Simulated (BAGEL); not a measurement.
# CH7NOSi (SMILES OCN[SiH3]): PBE0/cc-pVDZ (density fitting with cc-pvqz-jkfit)

What is the energy change on altering one bond length of CH7NOSi at PBE0/cc-pVDZ (density fitting with cc-pvqz-jkfit)? 

Program for the calculation: BAGEL 1.2.2.

## Step 1: Starting point

CH7NOSi has 11 atoms, charge 0, and is taken as a singlet. SMILES: `OCN[SiH3]`. Geometry: relaxed at PBE0-D4/def2-TZVP. This is one conformer, not always the lowest.

Bond lengths: O1–C2 1.405 Å, C2–N3 1.432 Å, N3–Si4 1.720 Å, O1–H5 0.962 Å, C2–H6 1.095 Å, C2–H7 1.100 Å, N3–H8 1.009 Å, Si4–H9 1.487 Å, Si4–H10 1.492 Å, Si4–H11 1.485 Å. Some angles: O1–C2–N3 112.6°, C2–N3–Si4 124.6°, O1–C2–H6 104.7°, O1–C2–H7 111.2°, N3–C2–H6 112.6°, N3–C2–H7 107.8°, C2–O1–H5 107.2°, C2–N3–H8 113.6°, Si4–N3–H8 119.4°, N3–Si4–H9 108.0°.

## Step 2: A single-point energy at PBE0/cc-pVDZ (density fitting with cc-pvqz-jkfit)

dft.json

```json
{ "bagel" : [

{
  "title" : "molecule",
  "basis" : "cc-pvdz.json",
  "df_basis" : "cc-pvqz-jkfit",
  "angstrom" : "true",
  "geometry" : [
    { "atom" : "O", "xyz" : [      -1.208000,       1.808500,      -0.668400 ] },
    { "atom" : "C", "xyz" : [      -0.009800,       1.197800,      -0.260600 ] },
    { "atom" : "N", "xyz" : [       0.021500,      -0.204300,      -0.552200 ] },
    { "atom" : "Si", "xyz" : [       0.472500,      -1.425900,       0.571200 ] },
    { "atom" : "H", "xyz" : [      -1.930700,       1.291100,      -0.299300 ] },
    { "atom" : "H", "xyz" : [       0.776900,       1.753100,      -0.781300 ] },
    { "atom" : "H", "xyz" : [       0.150800,       1.320600,       0.820400 ] },
    { "atom" : "H", "xyz" : [       0.033200,      -0.410500,      -1.539700 ] },
    { "atom" : "H", "xyz" : [      -0.212700,      -1.140500,       1.860100 ] },
    { "atom" : "H", "xyz" : [       1.934400,      -1.515500,       0.858100 ] },
    { "atom" : "H", "xyz" : [       0.037100,      -2.731600,       0.012700 ] }
  ]
},

{
  "title" : "ks",
  "xc_func" : "pbe0"
},

{
  "title" : "print",
  "file" : "orbitals.molden",
  "orbitals" : "true"
}

]}
```

The basis set cc-pVDZ is read from a file made from the Basis Set Exchange's data (not shown).

Run with:

```bash
$ BAGEL_NUM_THREADS=1 BAGEL dft.json > dft.out
```

What it wrote:

```text
* using 1 threads per process

  ===============================================================
  ===============================================================

  *** Geometry ***

  { "atom" : "O", "xyz" : [     -2.282789,      3.417570,     -1.263093 ] },
  { "atom" : "C", "xyz" : [     -0.018519,      2.263514,     -0.492463 ] },
  { "atom" : "N", "xyz" : [      0.040629,     -0.386071,     -1.043507 ] },
  { "atom" : "Si", "xyz" : [      0.892896,     -2.694560,      1.079412 ] },
  { "atom" : "H", "xyz" : [     -3.648494,      2.439825,     -0.565595 ] },
  { "atom" : "H", "xyz" : [      1.468128,      3.312879,     -1.476443 ] },
  { "atom" : "H", "xyz" : [      0.284971,      2.495572,      1.550331 ] },
  { "atom" : "H", "xyz" : [      0.062739,     -0.775733,     -2.909611 ] },
  { "atom" : "H", "xyz" : [     -0.401945,     -2.155233,      3.515080 ] },
  { "atom" : "H", "xyz" : [      3.655486,     -2.863880,      1.621574 ] },
  { "atom" : "H", "xyz" : [      0.070109,     -5.161976,      0.024000 ] },

  Number of auxiliary basis functions:      823

  Since a DF basis is specified, we compute 2- and 3-index integrals:
    o Being stored without compression. Storage requirement is 0.059 GB

  Number of basis functions:       95
  Number of electrons      :       42

    * METHOD: MOLECULE                             0.67

  *** Kohn-Sham DFT ***

    * Removing 20717 points whose weight is below 1.00e-10
    * Grid points: 143249

  === Nuclear Repulsion ===
   173.7281603865

       - DIIS with orbital gradients will be used.

  === KS iteration (pbe0 / cc-pvdz.json) ===
      0       -426.80517322          0.09754474           0.53
      1       -379.37495602          0.11048382           0.45
      2       -295.40753454          0.20438509           0.51
      3       -436.14753922          0.10704284           0.47
      4       -446.62970008          0.08279237           0.48
      5       -446.62707692          0.08557943           0.45
      6       -446.00080743          0.08805602           0.45
      7       -384.73610578          0.14808597           0.46
      8       -460.77407065          0.03371705           0.45
      9       -453.54154813          0.08213677           0.46
     10       -461.31482142          0.01418646           0.47
     11       -461.42004525          0.00790109           0.46
     12       -461.46439352          0.00283731           0.45
     13       -461.46852620          0.00167370           0.46
     14       -461.47018911          0.00065963           0.45
     15       -461.47048007          0.00011278           0.46
     16       -461.47048786          0.00002211           0.46
     17       -461.47048817          0.00000316           0.46
     18       -461.47048818          0.00000118           0.47
     19       -461.47048818          0.00000052           0.45
     20       -461.47048818          0.00000024           0.44
     21       -461.47048818          0.00000013           0.44
     22       -461.47048818          0.00000003           0.44
     23       -461.47048818          0.00000001           0.45
    * SCF iteration converged.

    * Permanent dipole moment:
           (   -0.021049,     0.297834,     0.023116) a.u.

    * METHOD: KS                                  11.84

    * METHOD: PRINT                                0.01

  ===============================================================
```

It took 13 s on 1 thread of Intel Xeon 6975P-C (Granite Rapids), shared host; peak memory 0.63 GiB.

## Step 3: The distorted shape, same level

job.json

```json
{ "bagel" : [

{
  "title" : "molecule",
  "basis" : "cc-pvdz.json",
  "df_basis" : "cc-pvqz-jkfit",
  "angstrom" : true,
  "geometry" : [
    { "atom" : "O", "xyz" : [   -1.213850,    1.911600,   -0.174650 ] },
    { "atom" : "C", "xyz" : [   -0.015650,    1.300900,    0.233150 ] },
    { "atom" : "N", "xyz" : [    0.015650,   -0.101200,   -0.058450 ] },
    { "atom" : "Si", "xyz" : [    0.466650,   -1.322800,    1.064950 ] },
    { "atom" : "H", "xyz" : [   -1.936550,    1.394200,    0.194450 ] },
    { "atom" : "H", "xyz" : [    0.771050,    1.856200,   -0.287550 ] },
    { "atom" : "H", "xyz" : [    0.144950,    1.423700,    1.314150 ] },
    { "atom" : "H", "xyz" : [    0.033200,   -0.410500,   -1.539700 ] },
    { "atom" : "H", "xyz" : [   -0.218550,   -1.037400,    2.353850 ] },
    { "atom" : "H", "xyz" : [    1.928550,   -1.412400,    1.351850 ] },
    { "atom" : "H", "xyz" : [    0.031250,   -2.628500,    0.506450 ] }
  ]
},
{
  "title" : "ks",
  "xc_func" : "pbe0"
},
{
  "title" : "print",
  "file" : "orbitals.molden",
  "orbitals" : true
}

]}
```

The basis set cc-pVDZ is read from a file made from the Basis Set Exchange's data (not shown).

Run with:

```bash
$ BAGEL_NUM_THREADS=1 BAGEL job.json > job.out
```

What it wrote:

```text
* using 1 threads per process

  ===============================================================
  ===============================================================

  *** Geometry ***

  { "atom" : "O", "xyz" : [     -2.293844,      3.612400,     -0.330041 ] },
  { "atom" : "C", "xyz" : [     -0.029574,      2.458345,      0.440590 ] },
  { "atom" : "N", "xyz" : [      0.029574,     -0.191240,     -0.110454 ] },
  { "atom" : "Si", "xyz" : [      0.881841,     -2.499730,      2.012464 ] },
  { "atom" : "H", "xyz" : [     -3.659549,      2.634656,      0.367457 ] },
  { "atom" : "H", "xyz" : [      1.457073,      3.507710,     -0.543391 ] },
  { "atom" : "H", "xyz" : [      0.273916,      2.690403,      2.483384 ] },
  { "atom" : "H", "xyz" : [      0.062739,     -0.775733,     -2.909611 ] },
  { "atom" : "H", "xyz" : [     -0.413000,     -1.960402,      4.448132 ] },
  { "atom" : "H", "xyz" : [      3.644431,     -2.669049,      2.554626 ] },
  { "atom" : "H", "xyz" : [      0.059054,     -4.967145,      0.957052 ] },

  Number of auxiliary basis functions:      823

  Since a DF basis is specified, we compute 2- and 3-index integrals:
    o Being stored without compression. Storage requirement is 0.059 GB

  Number of basis functions:       95
  Number of electrons      :       42

    * METHOD: MOLECULE                             0.57

  *** Kohn-Sham DFT ***

    * Removing 20135 points whose weight is below 1.00e-10
    * Grid points: 143831

  === Nuclear Repulsion ===
   171.5291657910

       - DIIS with orbital gradients will be used.

  === KS iteration (pbe0 / cc-pvdz.json) ===
      0       -426.52335731          0.09516575           0.53
      1       -380.75942582          0.11135789           0.46
      2       -294.03049617          0.21141569           0.46
      3       -435.08853665          0.10601072           0.51
      4       -448.32701759          0.07608246           0.45
      5       -449.80245656          0.09208453           0.46
      6       -448.47999215          0.09801318           0.47
      7       -386.31389807          0.14523794           0.45
      8       -461.10732275          0.02145286           0.45
      9       -460.45137707          0.03601096           0.45
     10       -461.31552971          0.01013707           0.45
     11       -461.31061996          0.00980615           0.46
     12       -461.38657364          0.00086538           0.45
     13       -461.38713422          0.00022941           0.45
     14       -461.38716479          0.00007826           0.45
     15       -461.38716873          0.00001099           0.46
     16       -461.38716880          0.00000769           0.45
     17       -461.38716885          0.00000147           0.44
     18       -461.38716885          0.00000069           0.46
     19       -461.38716885          0.00000042           0.47
     20       -461.38716885          0.00000017           0.46
     21       -461.38716885          0.00000007           0.46
     22       -461.38716885          0.00000003           0.47
     23       -461.38716885          0.00000002           0.46
     24       -461.38716885          0.00000000           0.46
    * SCF iteration converged.

    * Permanent dipole moment:
           (   -0.021912,     0.248782,     0.026261) a.u.

    * METHOD: KS                                  12.33

    * METHOD: PRINT                                0.01

  ===============================================================
```

It took 13 s on 1 thread of Intel Xeon 6975P-C (Granite Rapids), shared host; peak memory 0.63 GiB.

## Step 4: Summary of results

Level: PBE0/cc-pVDZ (density fitting with cc-pvqz-jkfit).

| quantity | value |
| --- | --- |
| first shape: total energy | -461.47049 Eh |
| first shape: dipole moment | 0.76 D |
| first shape: HOMO energy | -6.98 eV |
| first shape: LUMO energy | 0.92 eV |
| first shape: HOMO–LUMO gap | 7.91 eV |
| distorted shape: total energy | -461.38717 Eh |
| distorted shape: dipole moment | 0.64 D |
| distorted shape: HOMO energy | -6.85 eV |
| distorted shape: LUMO energy | -1.27 eV |
| distorted shape: HOMO–LUMO gap | 5.58 eV |
| energy change with the N3–H8 bond stretched from 1.009 to 1.513 Å | 2.267 eV |

In words: With the N3–H8 bond stretched from 1.009 to 1.513 Å the energy rises by 2.27 eV (219 kJ/mol). The first shape isn't relaxed at this level, so the change isn't measured from a minimum.
